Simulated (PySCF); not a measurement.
**B3H5O: spin-spin couplings at several levels of theory**

Aim: compute the spin-spin couplings of B3H5O (`BBOB`) at several levels, and see how far they spread and what each costs.

Programs: PySCF 2.14.0, with density-fitted response routines of our own. Each step states its level of theory. These are calculated values for one molecule in the gas phase, unless marked as measured. Atoms are numbered from 0 throughout.

## (1) The starting structure

9 atoms, charge 0, multiplicity 1; geometry from: GFN2-xTB. The atoms were then displaced at random by about 0.01 Å, so the start is not that level's minimum.

Bonds of the start (Å): B0–B1 1.70, B1–O2 1.32, O2–B3 1.24, B0–H4 1.17, B0–H5 1.15, B1–H6 1.20, B3–H7 1.19, B3–H8 1.22.

## (2) Optimising the geometry at PBE0-D3(BJ)/def2-SVP

What the job is given:

```
{"job": {"xc": "PBE0", "basis": "def2-SVP", "d3": "d3bj", "grid": 1, "shake": 0.01, "kind": "geom"}, "charge": 0, "multiplicity": 1}
B      1.854260    -0.448630    -0.033350
B      0.513370     0.590350    -0.002120
O     -0.759040     0.253170     0.000710
B     -1.945370    -0.109990     0.016070
H      2.358310    -0.738710    -1.048000
H      2.352290    -0.791490     0.940770
H      0.749470     1.768460     0.029070
H     -2.540920    -0.242380    -1.007440
H     -2.524560    -0.297950     1.070550
```

Run with:

```console
OMP_NUM_THREADS=1 python probes_run.py task.json out
```

One launch serves the whole session: the jobs run in the order shown.

Output:

```text
step   0  E = -152.47070524  max force = 0.103531
step   1  E = -152.48281625  max force = 0.022860
step   2  E = -152.48332606  max force = 0.010709
step   3  E = -152.48346387  max force = 0.001686
step   4  E = -152.48347774  max force = 0.000655
step   5  E = -152.48348288  max force = 0.000346
optimisation converged
```

It took 7.7 s on 1 thread of Arm Neoverse V2, shared host; peak memory 0.33 GiB.

Along the way:

```
step  energy from step 0 (eV)  largest force component (eV/Å)
   0                   0.0000                          5.3238
   1                  -0.3296                          1.1755
   2                  -0.3434                          0.5507
   3                  -0.3472                          0.0867
   4                  -0.3476                          0.0337
   5                  -0.3477                          0.0178
```

Close pairs (by a distance rule), those that changed most:

```csv
bond,before (Å),after (Å),change (Å)
O2–B3,1.241,1.332,+0.091
B0–H5,1.147,1.212,+0.065
B0–H4,1.169,1.212,+0.042
B1–O2,1.316,1.341,+0.024
B1–H6,1.202,1.221,+0.019
B3–H7,1.192,1.210,+0.019
B0–B1,1.697,1.685,-0.012
B3–H8,1.218,1.210,-0.007
```

The end geometry stands in the next job.

```csv
at the end point,value
point group (found at 0.08 Å tolerance),Cs
"rotational constants (GHz, main isotopes)","30.547, 4.111, 3.868"
dipole moment (D),0.30
```

## (3) J couplings: LDA/pcJ-1

What the job is given:

```
{"job": {"kind": "j", "xc": "LDA", "basis": "pcJ-1"}, "charge": 0, "multiplicity": 1}
B      2.233096    -0.193517     0.093982
B      0.925346     0.867419     0.140622
O     -0.359292     0.484325     0.145430
B     -1.626135     0.074115     0.161612
H      2.739969    -0.538620    -0.951013
H      2.766740    -0.591239     1.106569
H      1.138939     2.069080     0.171653
H     -2.202058    -0.073957    -0.892639
H     -2.153612    -0.133112     1.230999
```

Level: LDA/pcJ-1 indirect spin-spin coupling, non-relativistic, gas phase.

Output:

```text
coarse grid: 7448 points
cycle   1  E = -151.2342029247  dE =  7.405e-02  |g| = 6.573e-01  |ddm| = 2.351e+00
cycle   2  E = -150.7363098544  dE =  4.979e-01  |g| = 1.706e+00  |ddm| = 1.307e+00
cycle   3  E = -151.3099592467  dE = -5.736e-01  |g| = 1.611e-01  |ddm| = 1.002e+00
cycle   4  E = -151.3159596155  dE = -6.000e-03  |g| = 5.052e-02  |ddm| = 1.715e-01
cycle   5  E = -151.3167906099  dE = -8.310e-04  |g| = 1.228e-02  |ddm| = 6.792e-02
cycle   6  E = -151.3168345350  dE = -4.393e-05  |g| = 4.969e-03  |ddm| = 1.619e-02
cycle   7  E = -151.3168416769  dE = -7.142e-06  |g| = 9.698e-04  |ddm| = 4.687e-03
final grid: 71696 points
cycle   8  E = -151.3613521263  dE = -1.171e-04  |g| = 3.908e-03  |ddm| = 1.325e-02
cycle   9  E = -151.3613522807  dE = -1.544e-07  |g| = 2.280e-03  |ddm| = 4.498e-03
cycle  10  E = -151.3613528346  dE = -5.539e-07  |g| = 2.146e-03  |ddm| = 3.676e-03
cycle  11  E = -151.3613536688  dE = -8.342e-07  |g| = 7.034e-04  |ddm| = 1.449e-03
cycle  12  E = -151.3613537705  dE = -1.017e-07  |g| = 7.850e-05  |ddm| = 4.775e-04
cycle  13  E = -151.3613537724  dE = -1.909e-09  |g| = 1.812e-05  |ddm| = 9.522e-05
cycle  14  E = -151.3613537725  dE = -1.039e-10  |g| = 2.845e-06  |ddm| = 1.955e-05
converged SCF energy = -151.3613537725

Indirect spin-spin couplings (Hz)
  i      j    bonds     total        FC       PSO       DSO        SD
  0 B    1 B    1     61.333    62.196    -1.309     0.176     0.270
  0 B    2 O    2     -2.099    -2.845     0.740     0.018    -0.013
  0 B    3 B    3      0.558     0.312     0.324    -0.121     0.042
  0 B    4 H    1     98.951   100.893    -2.534     0.184     0.409
  0 B    5 H    1     98.754   100.695    -2.533     0.184     0.408
  0 B    6 H    2      9.674     9.713     0.164    -0.249     0.045
  0 B    7 H    4     -1.280    -1.280     0.244    -0.230    -0.014
  0 B    8 H    4     -1.288    -1.288     0.241    -0.227    -0.014
  1 B    2 O    1    -14.231   -20.604     6.900    -0.094    -0.434
  1 B    3 B    2      4.078     4.667    -0.229    -0.394     0.035
  1 B    4 H    2      4.332     4.313     0.114    -0.150     0.054
  1 B    5 H    2      4.337     4.317     0.113    -0.148     0.055
  1 B    6 H    1    100.868   101.020    -1.264     0.762     0.351
  1 B    7 H    3      0.658     0.772     0.473    -0.601     0.013
  1 B    8 H    3      0.592     0.705     0.468    -0.595     0.014
  2 O    3 B    1    -15.467   -21.933     7.181    -0.080    -0.636
  2 O    4 H    3      0.008    -0.154     0.068     0.090     0.004
  2 O    5 H    3     -0.032    -0.193     0.067     0.090     0.003
  2 O    6 H    2     -0.842    -1.889     0.922     0.123     0.001
  2 O    7 H    2     -4.979    -5.985     0.912     0.153    -0.059
  2 O    8 H    2     -4.821    -5.826     0.910     0.153    -0.058
  3 B    4 H    4     -0.277    -0.274     0.292    -0.292    -0.001
  3 B    5 H    4     -0.264    -0.261     0.290    -0.291    -0.002
  3 B    6 H    3      0.782     0.863     0.507    -0.619     0.031
  3 B    7 H    1    123.740   123.713    -1.087     0.636     0.477
  3 B    8 H    1    123.625   123.598    -1.087     0.637     0.477
  4 H    5 H    2     -8.873    -8.682     1.611    -1.987     0.186
  4 H    6 H    3     -2.432    -2.425     0.919    -0.936     0.010
  4 H    7 H    5      1.424     1.483     0.377    -0.433    -0.003
  4 H    8 H    5      1.214     1.289     0.702    -0.779     0.003
  5 H    6 H    3     -2.444    -2.438     0.916    -0.932     0.010
  5 H    7 H    5      1.195     1.269     0.704    -0.781     0.003
  5 H    8 H    5      1.432     1.490     0.367    -0.423    -0.002
  6 H    7 H    4     -2.860    -2.722     0.983    -1.126     0.005
  6 H    8 H    4     -2.864    -2.726     0.977    -1.120     0.005
  7 H    8 H    2     11.550    11.467     2.044    -2.055     0.095
```

It took 6.1 s on 1 thread of Arm Neoverse V2, shared host; peak memory 0.48 GiB.

A choice of the couplings up to four bonds, sorted by the number of bonds, with means over like pairs; isotopes 11B, 1H, 17O:

```csv
pair,bonds,J (Hz),Fermi contact (Hz),dihedral (°)
B3–H7,1,123.7,123.7,–
B1–H6,1,100.9,101.0,–
B0–H4,1,98.9,100.8,–
B0–B1,1,61.3,62.2,–
O2–B3,1,-15.5,-21.9,–
B1–O2,1,-14.2,-20.6,–
H7–H8,2,11.6,11.5,–
B0–H6,2,9.7,9.7,–
H4–H5,2,-8.9,-8.7,–
O2–H7,2,-4.9,-5.9,–
B1–H4,2,4.3,4.3,–
B1–B3,2,4.1,4.7,–
B0–O2,2,-2.1,-2.8,–
H4–H6,3,-2.4,-2.4,-88
H6–H7,4,-2.9,-2.7,–
B0–H7,4,-1.3,-1.3,–
```

Quadrupole couplings from the field gradients of the same density:

```csv
atom,isotope,eQq/h (MHz),η
B0,11B,6.190,0.13
O2,17O,-4.628,0.19
B3,11B,3.767,0.58
B1,11B,3.764,0.64
```

## (4) J couplings: PBE/pcJ-1

The job, as its differences from that of step 3:

```diff
@@ -1,2 +1,2 @@
-{"job": {"kind": "j", "xc": "LDA", "basis": "pcJ-1"}, "charge": 0, "multiplicity": 1}
+{"job": {"kind": "j", "xc": "PBE", "basis": "pcJ-1"}, "charge": 0, "multiplicity": 1}
 B      2.233096    -0.193517     0.093982
```

Method: PBE/pcJ-1 indirect spin-spin coupling, non-relativistic, gas phase.

Output:

```text
coarse grid: 7448 points
cycle   1  E = -152.4511046193  dE =  8.770e-02  |g| = 6.467e-01  |ddm| = 2.358e+00
cycle   2  E = -151.9839000048  dE =  4.672e-01  |g| = 1.656e+00  |ddm| = 1.294e+00
cycle   3  E = -152.5249696066  dE = -5.411e-01  |g| = 1.523e-01  |ddm| = 9.947e-01
cycle   4  E = -152.5304682078  dE = -5.499e-03  |g| = 4.278e-02  |ddm| = 1.592e-01
cycle   5  E = -152.5310721720  dE = -6.040e-04  |g| = 1.138e-02  |ddm| = 6.000e-02
cycle   6  E = -152.5311116584  dE = -3.949e-05  |g| = 4.037e-03  |ddm| = 1.457e-02
cycle   7  E = -152.5311162574  dE = -4.599e-06  |g| = 8.302e-04  |ddm| = 3.776e-03
final grid: 71696 points
cycle   8  E = -152.5742418614  dE = -1.195e-04  |g| = 1.361e-02  |ddm| = 1.724e-02
cycle   9  E = -152.5741166115  dE =  1.252e-04  |g| = 2.989e-02  |ddm| = 2.067e-02
cycle  10  E = -152.5742719852  dE = -1.554e-04  |g| = 3.116e-03  |ddm| = 1.562e-02
cycle  11  E = -152.5742744694  dE = -2.484e-06  |g| = 4.968e-04  |ddm| = 3.813e-03
cycle  12  E = -152.5742745470  dE = -7.765e-08  |g| = 9.396e-05  |ddm| = 6.411e-04
cycle  13  E = -152.5742745495  dE = -2.459e-09  |g| = 2.671e-05  |ddm| = 1.092e-04
cycle  14  E = -152.5742745497  dE = -2.054e-10  |g| = 8.209e-06  |ddm| = 3.145e-05
converged SCF energy = -152.5742745497

Indirect spin-spin couplings (Hz)
  i      j    bonds     total        FC       PSO       DSO        SD
  0 B    1 B    1     76.755    77.357    -1.130     0.175     0.353
  0 B    2 O    2     -2.764    -3.440     0.658     0.018    -0.001
  0 B    3 B    3      1.464     1.246     0.290    -0.121     0.049
  0 B    4 H    1    119.482   121.139    -2.313     0.179     0.477
  0 B    5 H    1    119.262   120.918    -2.312     0.179     0.477
  0 B    6 H    2     12.819    12.806     0.182    -0.250     0.082
  0 B    7 H    4     -1.764    -1.759     0.239    -0.230    -0.014
  0 B    8 H    4     -1.775    -1.770     0.236    -0.227    -0.015
  1 B    2 O    1    -17.912   -23.887     6.571    -0.094    -0.501
  1 B    3 B    2      4.266     4.799    -0.163    -0.395     0.025
  1 B    4 H    2      5.153     5.098     0.128    -0.151     0.078
  1 B    5 H    2      5.155     5.098     0.126    -0.149     0.079
  1 B    6 H    1    123.243   123.330    -1.249     0.756     0.406
  1 B    7 H    3      2.396     2.502     0.482    -0.601     0.013
  1 B    8 H    3      2.330     2.434     0.476    -0.595     0.014
  2 O    3 B    1    -20.164   -26.084     6.755    -0.081    -0.753
  2 O    4 H    3     -0.418    -0.569     0.054     0.090     0.007
  2 O    5 H    3     -0.463    -0.613     0.053     0.090     0.006
  2 O    6 H    2     -1.685    -2.698     0.905     0.123    -0.015
  2 O    7 H    2     -5.580    -6.534     0.879     0.153    -0.078
  2 O    8 H    2     -5.403    -6.356     0.878     0.153    -0.078
  3 B    4 H    4     -0.297    -0.293     0.289    -0.292    -0.000
  3 B    5 H    4     -0.278    -0.274     0.287    -0.291    -0.001
  3 B    6 H    3      3.178     3.250     0.517    -0.620     0.031
  3 B    7 H    1    148.779   148.655    -1.056     0.629     0.550
  3 B    8 H    1    148.601   148.477    -1.056     0.630     0.550
  4 H    5 H    2    -10.980   -10.832     1.625    -1.992     0.219
  4 H    6 H    3     -2.498    -2.501     0.919    -0.937     0.021
  4 H    7 H    5      1.350     1.409     0.377    -0.433    -0.002
  4 H    8 H    5      1.096     1.170     0.703    -0.780     0.003
  5 H    6 H    3     -2.517    -2.521     0.915    -0.933     0.022
  5 H    7 H    5      1.073     1.146     0.705    -0.781     0.003
  5 H    8 H    5      1.356     1.414     0.367    -0.423    -0.002
  6 H    7 H    4     -4.009    -3.876     0.986    -1.127     0.007
  6 H    8 H    4     -4.015    -3.881     0.980    -1.120     0.007
  7 H    8 H    2     14.439    14.325     2.044    -2.060     0.130
```

Wall time 9.8 s (1 thread of Arm Neoverse V2, shared host); peak memory 0.43 GiB.

This run: J(B3,H7) 148.7 Hz, J(B1,H6) 123.2 Hz, J(B0,H4) 119.4 Hz (means over like pairs).

## (5) J couplings: KT2/pcJ-1

The job, as its differences from that of step 4:

```diff
@@ -1,2 +1,2 @@
-{"job": {"kind": "j", "xc": "PBE", "basis": "pcJ-1"}, "charge": 0, "multiplicity": 1}
+{"job": {"kind": "j", "xc": "KT2", "basis": "pcJ-1"}, "charge": 0, "multiplicity": 1}
 B      2.233096    -0.193517     0.093982
```

Level: KT2/pcJ-1 indirect spin-spin coupling, non-relativistic, gas phase.

Output:

```text
coarse grid: 7448 points
cycle   1  E = -155.2873643372  dE =  1.165e-01  |g| = 7.155e-01  |ddm| = 2.341e+00
cycle   2  E = -154.7143234829  dE =  5.730e-01  |g| = 1.783e+00  |ddm| = 1.397e+00
cycle   3  E = -155.3772235681  dE = -6.629e-01  |g| = 1.473e-01  |ddm| = 1.103e+00
cycle   4  E = -155.3825689488  dE = -5.345e-03  |g| = 3.976e-02  |ddm| = 1.615e-01
cycle   5  E = -155.3830665434  dE = -4.976e-04  |g| = 1.185e-02  |ddm| = 5.508e-02
cycle   6  E = -155.3831102094  dE = -4.367e-05  |g| = 3.981e-03  |ddm| = 1.583e-02
cycle   7  E = -155.3831146583  dE = -4.449e-06  |g| = 1.069e-03  |ddm| = 4.209e-03
final grid: 71696 points
cycle   8  E = -155.4208788128  dE = -4.867e-04  |g| = 1.235e-02  |ddm| = 2.829e-02
cycle   9  E = -155.4208504657  dE =  2.835e-05  |g| = 1.521e-02  |ddm| = 1.624e-02
cycle  10  E = -155.4208848202  dE = -3.435e-05  |g| = 7.247e-03  |ddm| = 1.361e-02
cycle  11  E = -155.4208943405  dE = -9.520e-06  |g| = 9.798e-04  |ddm| = 4.015e-03
cycle  12  E = -155.4208946786  dE = -3.381e-07  |g| = 2.057e-04  |ddm| = 1.348e-03
cycle  13  E = -155.4208946916  dE = -1.300e-08  |g| = 4.965e-05  |ddm| = 2.207e-04
cycle  14  E = -155.4208946924  dE = -7.259e-10  |g| = 7.919e-06  |ddm| = 5.694e-05
converged SCF energy = -155.4208946924

Indirect spin-spin couplings (Hz)
  i      j    bonds     total        FC       PSO       DSO        SD
  0 B    1 B    1     63.620    64.080    -0.981     0.175     0.346
  0 B    2 O    2     -2.024    -2.656     0.625     0.018    -0.011
  0 B    3 B    3      0.633     0.452     0.272    -0.121     0.031
  0 B    4 H    1    123.122   124.729    -2.148     0.170     0.372
  0 B    5 H    1    122.875   124.481    -2.148     0.170     0.371
  0 B    6 H    2     14.615    14.609     0.198    -0.251     0.060
  0 B    7 H    4     -1.916    -1.908     0.237    -0.230    -0.014
  0 B    8 H    4     -1.930    -1.921     0.234    -0.228    -0.014
  1 B    2 O    1     -7.916   -13.435     6.102    -0.095    -0.488
  1 B    3 B    2      2.043     2.522    -0.113    -0.395     0.030
  1 B    4 H    2      5.584     5.524     0.139    -0.152     0.073
  1 B    5 H    2      5.593     5.533     0.138    -0.151     0.073
  1 B    6 H    1    127.949   128.085    -1.202     0.742     0.324
  1 B    7 H    3      1.212     1.320     0.484    -0.603     0.012
  1 B    8 H    3      1.116     1.222     0.478    -0.597     0.012
  2 O    3 B    1    -10.114   -15.530     6.240    -0.081    -0.742
  2 O    4 H    3     -0.294    -0.437     0.048     0.090     0.005
  2 O    5 H    3     -0.349    -0.490     0.047     0.090     0.004
  2 O    6 H    2     -1.341    -2.330     0.873     0.124    -0.009
  2 O    7 H    2     -6.257    -7.182     0.841     0.154    -0.070
  2 O    8 H    2     -6.038    -6.961     0.840     0.154    -0.070
  3 B    4 H    4     -0.362    -0.356     0.288    -0.293    -0.001
  3 B    5 H    4     -0.343    -0.336     0.286    -0.291    -0.002
  3 B    6 H    3      1.377     1.453     0.518    -0.621     0.027
  3 B    7 H    1    157.639   157.572    -1.002     0.614     0.455
  3 B    8 H    1    157.426   157.358    -1.002     0.615     0.454
  4 H    5 H    2    -15.135   -14.960     1.644    -2.010     0.190
  4 H    6 H    3     -4.317    -4.313     0.924    -0.943     0.016
  4 H    7 H    5      1.676     1.737     0.378    -0.436    -0.002
  4 H    8 H    5      1.266     1.341     0.705    -0.783     0.002
  5 H    6 H    3     -4.348    -4.345     0.921    -0.939     0.016
  5 H    7 H    5      1.232     1.307     0.707    -0.784     0.002
  5 H    8 H    5      1.684     1.744     0.368    -0.426    -0.002
  6 H    7 H    4     -5.314    -5.176     0.989    -1.132     0.005
  6 H    8 H    4     -5.322    -5.184     0.983    -1.126     0.005
  7 H    8 H    2     20.809    20.719     2.060    -2.080     0.109
```

It took 9.9 s on 1 thread of Arm Neoverse V2, shared host; peak memory 0.43 GiB.

Key values: J(B3,H7) 157.5 Hz, J(B1,H6) 127.9 Hz, J(B0,H4) 123.0 Hz (means over like pairs).

(Continued in part 2 of 3.)
